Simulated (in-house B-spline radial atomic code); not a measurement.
# At⁶⁺: density, ELF and screening along the radius

Aim: the shell structure of At⁶⁺ in the radial density, the electron localisation function and the screened nuclear charge, under several settings.

Method: several methods, spin-polarised, as named in each step; spherical all-electron atom at the radial basis limit. Code: in-house B-spline radial atomic code version 1.

## Step 1: What is computed

| Quantity | Value |
| --- | --- |
| element | astatine (Z = 85) |
| charge | +6 |
| electrons | 79 |
| configuration | [Xe] 4f14 5d10 6s1 |
| nucleus | point (non-relativistic runs) or finite (X2C runs) |

Outer shells as boxes (Hund's rule):

[Xe] 4f14 5d10 6s1
```
[Xe] core
4f [↑↓][↑↓][↑↓][↑↓][↑↓][↑↓][↑↓]
5d [↑↓][↑↓][↑↓][↑↓][↑↓]
6s [↑ ]
```

Where spins are not typed, each open shell is filled with up spins first.

## Step 2: OLYP, non-rel.

Settings of the run:

```ini
Z = 85
electrons = 79.0
configuration = [Xe] 4f14 5d10 6s1
hamiltonian = nr
method = optx,lyp
spin_polarised = True
```

Launch:

```sh
$ python run_scf.py task.json out
```

The settings of every run stand in task.json; they run in order.

Results of the run (chosen fields of its result record, rounded):

```text
{
  "status": "converged",
  "scf [iteration, energy, orbital gradient]": [
    [1, -21256.2476762, 1.08],
    [2, -21263.0184874, 0.574],
    [3, -21271.0695549, 0.0991],
    [4, -21271.2102226, 0.0314],
    [5, -21271.2218168, 0.0102],
    [6, -21271.2238261, 0.000788],
    [7, -21271.2238327, 0.00049],
    [8, -21271.2238387, 1.55e-05],
    [9, -21271.2238387, 1.44e-06],
    [10, -21271.2238387, 8.75e-08]
  ],
  "energy [hartree]": {"total": -21271.2238387, "kinetic": 21267.3220886, "nuclear": -50368.049471, "coulomb": 8219.8699347, "xc": -390.366390972},
  "orbitals [hartree, bohr; first row names the columns]": [
    ["name", "occ", "eps", "<r>", "<r^2>", "<1/r>", "r_max", "density_at_nucleus", "spin_orbit_zeta"],
    ["1s up", 1.0, -3131.8495, 0.017803, 0.00042341, 84.437, 0.011818, 192930.0, "-"],
    ["1s down", 1.0, -3131.8479, 0.017803, 0.00042341, 84.437, 0.011818, 192930.0, "-"],
    ["2s up", 1.0, -534.866, 0.074742, 0.0065438, 19.948, 0.064089, 21501.0, "-"],
    ["2s down", 1.0, -534.86519, 0.074742, 0.0065438, 19.948, 0.064089, 21501.0, "-"],
    ["2p up", 3.0, -515.97857, 0.063091, 0.0048158, 19.989, 0.049649, "-", 48.429],
    ["2p down", 3.0, -515.97772, 0.063091, 0.0048158, 19.989, 0.049649, "-", 48.429],
    ["3s up", 1.0, -131.73683, 0.18738, 0.039977, 7.7898, 0.17419, 4889.1, "-"],
    ["3s down", 1.0, -131.73585, 0.18738, 0.039977, 7.7898, 0.17419, 4889.1, "-"],
    ["3p up", 3.0, -122.66699, 0.17808, 0.036632, 7.7503, 0.16349, "-", 10.718],
    ["3p down", 3.0, -122.666, 0.17808, 0.036632, 7.7503, 0.16349, "-", 10.718],
    ["3d up", 5.0, -105.7477, 0.15486, 0.027951, 7.6931, 0.12789, "-", 1.757],
    ["3d down", 5.0, -105.74683, 0.15486, 0.027951, 7.6931, 0.12789, "-", 1.757],
    ["4s up", 1.0, -32.406973, 0.40639, 0.1858, 3.4631, 0.38436, 1257.9, "-"],
    ["4s down", 1.0, -32.405397, 0.40638, 0.18578, 3.4632, 0.38436, 1258.0, "-"],
    ["4p up", 3.0, -28.360545, 0.40782, 0.18845, 3.3815, 0.3821, "-", 2.6364],
    ["4p down", 3.0, -28.358894, 0.4078, 0.18844, 3.3816, 0.3821, "-", 2.6365],
    ["4d up", 5.0, -20.86638, 0.40883, 0.19228, 3.2162, 0.37154, "-", 0.38618],
    ["4d down", 5.0, -20.864629, 0.40881, 0.19226, 3.2164, 0.37154, "-", 0.38621],
    ["5s up", 1.0, -7.9510962, 0.87765, 0.86032, 1.5263, 0.81955, 283.81, "-"],
    ["5s down", 1.0, -7.9470265, 0.87703, 0.85879, 1.5269, 0.81967, 283.95, "-"],
    ["5p up", 3.0, -6.5170705, 0.92886, 0.96806, 1.4291, 0.85499, "-", 0.541],
    ["5p down", 3.0, -6.5116393, 0.92752, 0.96482, 1.4307, 0.85505, "-", 0.54204],
    ["4f up", 7.0, -10.61598, 0.40854, 0.19722, 2.9339, 0.32275, "-", 0.07205],
    ["4f down", 7.0, -10.614112, 0.40851, 0.19719, 2.9341, 0.32274, "-", 0.072061],
    ["5d up", 5.0, -4.1046556, 1.0807, 1.3268, 1.2063, 0.95467, "-", 0.059964],
    ["5d down", 5.0, -4.0924425, 1.0768, 1.3172, 1.2108, 0.95393, "-", 0.06046],
    ["6s up", 1.0, -2.699626, 1.905, 4.0252, 0.67611, 1.7855, 59.293, "-"]
  ],
  "sum_r [bohr^k]": {"-1": 592.5653, "1": 36.63917, "2": 31.57111},
  "density_at_nucleus [bohr^-3]": 441784.8,
  "spin_density_at_nucleus [bohr^-3]": 59.30836,
  "mass_velocity [hartree]": -4459.725,
  "darwin [hartree]": 3141.089,
  "radius_at_0.001 [bohr]": 3.044,
  "radius_enclosing_fraction [bohr]": {"0.5": 0.3386, "0.9": 1.071, "0.99": 1.923},
  "slater [hartree]": {
    "F0(5d up,5d up)": 0.83239,
    "F2(5d up,5d up)": 0.44291,
    "F4(5d up,5d up)": 0.30003,
    "F0(5d up,5d down)": 0.83395,
    "F2(5d up,5d down)": 0.44396,
    "F4(5d up,5d down)": 0.30087,
    "F0(5d up,6s up)": 0.55948,
    "G2(5d up,6s up)": 0.077727,
    "F0(5d down,5d down)": 0.83553,
    "F2(5d down,5d down)": 0.44503,
    "F4(5d down,5d down)": 0.30172,
    "F0(5d down,6s up)": 0.55983,
    "F0(6s up,6s up)": 0.47138
  }
}
```

Wall time 0.27 s (1 thread, shared host).

radius_at_0.001 is where the density falls to 0.001 electrons per bohr³.

The record's radial tables, every 2nd point:

```
r (bohr)  4πr²n (1/bohr)      ELF  screened charge r·V (e)  reduced gradient s  4πr²(n↑−n↓)
 0.00322           33.32   0.9983                    83.12              0.4313     0.004365
 0.00499           59.33   0.9962                    82.12              0.4737     0.007476
 0.00771           89.91   0.9868                    80.66              0.5416      0.01016
  0.0119           109.0   0.9232                    78.58              0.6380     0.008719
  0.0185           104.4   0.5556                    75.61              0.6728     0.001438
  0.0286           107.0   0.3469                    71.52              0.3847     0.002832
  0.0442           145.9   0.6669                    65.97              0.2883      0.02296
  0.0683           146.4   0.5812                    58.91              0.4356     0.006003
   0.106           134.5   0.4328                    50.22              0.2454      0.01202
   0.164           138.2   0.6690                    40.37              0.3789      0.03590
   0.253           90.82   0.3262                    30.26              0.2449      0.02863
   0.391           97.89   0.7273                    20.51              0.3426      0.03635
   0.605           35.65   0.2731                    13.55              0.5491       0.1587
   0.936           25.87   0.7284                    8.703              0.4028     -0.01924
    1.45           7.690   0.4321                    6.497               1.052       0.5862
    2.24          0.9001   0.1781                    6.046               2.249       0.5445
    3.47         0.03561   0.2381                    6.001               9.064      0.03383
    5.36         0.00007  0.04521                    6.000               108.0      0.00007
```

## Step 3: TPSSh, non-rel.

Settings of the run:

```ini
Z = 85
electrons = 79.0
configuration = [Xe] 4f14 5d10 6s1
hamiltonian = nr
method = tpssh
spin_polarised = True
```

Result record:

```text
{
  "status": "converged",
  "iterations": 8,
  "energy [hartree]": {"total": -21262.9031873, "kinetic": 21258.3394487, "nuclear": -50350.9752287, "coulomb": 8211.54345035, "exact_exchange": -37.8419824722, "xc": -343.968875189},
  "orbitals [hartree, bohr; first row names the columns]": [
    ["name", "occ", "eps", "<r>"],
    ["1s up", 1.0, -3135.888, 0.017797],
    ["1s down", 1.0, -3135.8863, 0.017797],
    ["2s up", 1.0, -535.8111, 0.074725],
    ["2s down", 1.0, -535.81002, 0.074725],
    ["2p up", 3.0, -516.64056, 0.063099],
    ["2p down", 3.0, -516.63964, 0.063099],
    ["3s up", 1.0, -132.19514, 0.18728],
    ["3s down", 1.0, -132.1937, 0.18728],
    ["3p up", 3.0, -123.01355, 0.17807],
    ["3p down", 3.0, -123.01245, 0.17808],
    ["3d up", 5.0, -105.95012, 0.15496],
    ["3d down", 5.0, -105.9493, 0.15496],
    ["4s up", 1.0, -32.705118, 0.40602],
    ["4s down", 1.0, -32.702785, 0.40603],
    ["4p up", 3.0, -28.596837, 0.40768],
    ["4p down", 3.0, -28.595058, 0.40767],
    ["4d up", 5.0, -21.012292, 0.40903],
    ["4d down", 5.0, -21.010549, 0.40901],
    ["5s up", 1.0, -8.057554, 0.87967],
    ["5s down", 1.0, -8.0501773, 0.87943],
    ["5p up", 3.0, -6.5964433, 0.93137],
    ["5p down", 3.0, -6.5895025, 0.93012],
    ["4f up", 7.0, -10.666382, 0.40918],
    ["4f down", 7.0, -10.66444, 0.40914],
    ["5d up", 5.0, -4.1358665, 1.0838],
    ["5d down", 5.0, -4.1232081, 1.0794],
    ["6s up", 1.0, -2.71121, 1.9098]
  ],
  "sum_r [bohr^k]": {"-1": 592.3644, "1": 36.70203, "2": 31.69753}
}
```

Wall time 0.58 s (1 thread, shared host).

Meta-GGA runs start from a PBE run whose iterations are not counted.

The record's radial tables, every 4th point:

| r (bohr) | 4πr²n (1/bohr) | ELF | screened charge r·V (e) | reduced gradient s | 4πr²(n↑−n↓) |
| --- | --- | --- | --- | --- | --- |
| 0.00323 | 33.49 | 0.9983 | 83.11 | 0.4315 | 0.004325 |
| 0.00772 | 90.03 | 0.9868 | 80.66 | 0.5419 | 0.01004 |
| 0.0185 | 104.4 | 0.5556 | 75.61 | 0.6733 | 0.001492 |
| 0.0442 | 145.9 | 0.6673 | 65.98 | 0.2882 | 0.02291 |
| 0.106 | 134.3 | 0.4320 | 50.24 | 0.2448 | 0.01242 |
| 0.253 | 90.52 | 0.3243 | 30.30 | 0.2448 | 0.02875 |
| 0.606 | 35.46 | 0.2710 | 13.55 | 0.5494 | 0.1590 |
| 1.45 | 7.763 | 0.4362 | 6.503 | 1.038 | 0.5595 |
| 3.47 | 0.03506 | 0.2567 | 6.001 | 9.204 | 0.03346 |

## Step 4: LDA (VWN5), X2C

Settings of the run:

```ini
Z = 85
electrons = 79.0
configuration = [Xe] 4f14 5d10 6s1
hamiltonian = x2c
method = lda,vwn
spin_polarised = True
nucleus = fermi
rms_radius = 5.539118752509976
mass_number = 210
atomic_mass = 209.987147423
speed_of_light = 137.035999084
```

Result record:

```text
{
  "status": "converged",
  "iterations": 9,
  "energy [hartree]": {"total": -22852.4159349, "kinetic": 26967.2965715, "nuclear": -57967.6221832, "coulomb": 8553.29078645, "xc": -405.381109706},
  "orbitals [hartree, bohr; first row names the columns]": [
    ["name", "occ", "eps", "<r>"],
    ["1s up", 1.0, -3508.7531, 0.01441],
    ["1s down", 1.0, -3508.7501, 0.01441],
    ["2s up", 1.0, -638.15662, 0.06342],
    ["2s down", 1.0, -638.15541, 0.06342],
    ["2p up", 3.0, -546.79951, 0.058111],
    ["2p down", 3.0, -546.79844, 0.058111],
    ["3s up", 1.0, -157.6966, 0.16545],
    ["3s down", 1.0, -157.69539, 0.16545],
    ["3p up", 3.0, -131.62124, 0.16754],
    ["3p down", 3.0, -131.62006, 0.16754],
    ["3d up", 5.0, -104.69513, 0.15278],
    ["3d down", 5.0, -104.69404, 0.15278],
    ["4s up", 1.0, -39.097706, 0.36354],
    ["4s down", 1.0, -39.095908, 0.36354],
    ["4p up", 3.0, -30.493729, 0.38745],
    ["4p down", 3.0, -30.491755, 0.38744],
    ["4d up", 5.0, -20.496992, 0.4067],
    ["4d down", 5.0, -20.494801, 0.40668],
    ["5s up", 1.0, -9.4006989, 0.7879],
    ["5s down", 1.0, -9.3959982, 0.7876],
    ["5p up", 3.0, -6.8826505, 0.88915],
    ["5p down", 3.0, -6.8759138, 0.88814],
    ["4f up", 7.0, -9.7447432, 0.41778],
    ["4f down", 7.0, -9.7424297, 0.41774],
    ["5d up", 5.0, -3.9873513, 1.0965],
    ["5d down", 5.0, -3.9725165, 1.0921],
    ["6s up", 1.0, -3.026897, 1.7313]
  ],
  "sum_r [bohr^k]": {"-1": 712.5244, "1": 35.91741, "2": 30.36996}
}
```

Wall time 0.34 s (1 thread, shared host).

Fields along the radius, from the same record (one point in 4):

| r (bohr) | 4πr²n (1/bohr) | ELF | screened charge r·V (e) | reduced gradient s | 4πr²(n↑−n↓) |
| --- | --- | --- | --- | --- | --- |
| 0.00315 | 79.46 | 0.9983 | 82.86 | 0.7067 | 0.01379 |
| 0.00747 | 124.8 | 0.9735 | 80.32 | 0.7103 | 0.01544 |
| 0.0177 | 106.0 | 0.3832 | 75.34 | 0.6603 | -0.0005040 |
| 0.0421 | 160.5 | 0.7329 | 65.92 | 0.3392 | 0.02874 |
| 0.0998 | 135.3 | 0.4402 | 50.86 | 0.2179 | 0.02910 |
| 0.237 | 88.80 | 0.2994 | 31.42 | 0.2700 | 0.05696 |
| 0.562 | 42.91 | 0.3415 | 14.31 | 0.5542 | 0.2056 |
| 1.34 | 10.24 | 0.5113 | 6.660 | 0.8669 | 0.6609 |
| 3.17 | 0.04295 | 0.04560 | 6.001 | 9.244 | 0.03500 |

## Step 5: PBE, X2C

Settings: those of step 4 with these lines changed.

```diff
@@ -4,3 +4,3 @@
 hamiltonian = x2c
-method = lda,vwn
+method = pbe,pbe
 spin_polarised = True
```

Result record:

```text
{
  "status": "converged",
  "iterations": 9,
  "energy [hartree]": {"total": -22865.9931977, "kinetic": 26996.2877048, "nuclear": -57997.8306528, "coulomb": 8554.65288849, "xc": -419.10313822},
  "orbitals [hartree, bohr; first row names the columns]": [
    ["name", "occ", "eps", "<r>"],
    ["1s up", 1.0, -3511.9361, 0.014397],
    ["1s down", 1.0, -3511.9335, 0.014397],
    ["2s up", 1.0, -638.66721, 0.063374],
    ["2s down", 1.0, -638.66617, 0.063374],
    ["2p up", 3.0, -546.91655, 0.058097],
    ["2p down", 3.0, -546.9156, 0.058097],
    ["3s up", 1.0, -157.82918, 0.16531],
    ["3s down", 1.0, -157.82805, 0.16531],
    ["3p up", 3.0, -131.64315, 0.16746],
    ["3p down", 3.0, -131.64204, 0.16746],
    ["3d up", 5.0, -104.68005, 0.15275],
    ["3d down", 5.0, -104.67906, 0.15275],
    ["4s up", 1.0, -39.155206, 0.36325],
    ["4s down", 1.0, -39.153469, 0.36325],
    ["4p up", 3.0, -30.51812, 0.38716],
    ["4p down", 3.0, -30.516183, 0.38715],
    ["4d up", 5.0, -20.495604, 0.40645],
    ["4d down", 5.0, -20.493365, 0.40643],
    ["5s up", 1.0, -9.3879145, 0.78875],
    ["5s down", 1.0, -9.3832575, 0.78842],
    ["5p up", 3.0, -6.8741441, 0.88985],
    ["5p down", 3.0, -6.8672928, 0.88862],
    ["4f up", 7.0, -9.7239072, 0.41774],
    ["4f down", 7.0, -9.7214928, 0.41769],
    ["5d up", 5.0, -3.9795682, 1.0956],
    ["5d down", 5.0, -3.9631666, 1.0909],
    ["6s up", 1.0, -3.0072565, 1.736]
  ],
  "sum_r [bohr^k]": {"-1": 712.9588, "1": 35.91, "2": 30.35902}
}
```

Run time: 0.36 s. Hardware: 1 thread, shared host.

The record's radial tables, every 4th point:

```csv
r (bohr),4πr²n (1/bohr),ELF,screened charge r·V (e),reduced gradient s,4πr²(n↑−n↓)
0.00315,79.64,0.9983,82.86,0.7070,0.01373
0.00747,124.9,0.9735,80.32,0.7108,0.01533
0.0177,106.0,0.3824,75.34,0.6604,-0.0005560
0.0421,160.6,0.7333,65.91,0.3392,0.02833
0.100,135.5,0.4423,50.82,0.2165,0.02822
0.237,88.66,0.2985,31.42,0.2696,0.05548
0.564,42.45,0.3374,14.26,0.5545,0.2082
1.34,10.22,0.5110,6.658,0.8719,0.6685
3.18,0.04363,0.04982,6.001,9.075,0.03605
```

## Step 6: The runs side by side

| run | total energy (hartree) | highest level (eV) | radius holding 50 / 90 / 99 % (bohr) | radius at n = 0.001 (bohr) | ELF minima on the full grid (bohr) |
| --- | --- | --- | --- | --- | --- |
| OLYP, non-rel. | -21271.2238 | -73.461 | 0.339 / 1.07 / 1.92 | 3.04 | 0.029, 0.085, 0.25, 0.60, 2.2 |
| TPSSh, non-rel. | -21262.9032 | -73.776 | 0.339 / 1.07 / 1.93 | 3.04 | 0.029, 0.085, 0.25, 0.61, 2.2 |
| LDA (VWN5), X2C | -22852.4159 | -82.366 | 0.333 / 1.05 / 1.88 | 2.90 | 0.022, 0.080, 0.24, 0.56 |
| PBE, X2C | -22865.9932 | -81.832 | 0.333 / 1.05 / 1.87 | 2.91 | 0.022, 0.081, 0.24, 0.56 |

What this shows: On the record's full grid the screened charge (r times the electrostatic potential) falls from 84.9 near the nucleus to 6.00 at 6.7 bohr; far out it tends to the net charge, 6. The radius that holds 99 % of the electrons runs from 1.87 bohr (PBE, X2C) to 1.93 bohr (TPSSh, non-rel.). The grid is coarse (about 24 % a step), so the places of minima are rough. For X2C runs ELF uses the non-relativistic kinetic energy density, and the fields carry no picture-change correction.
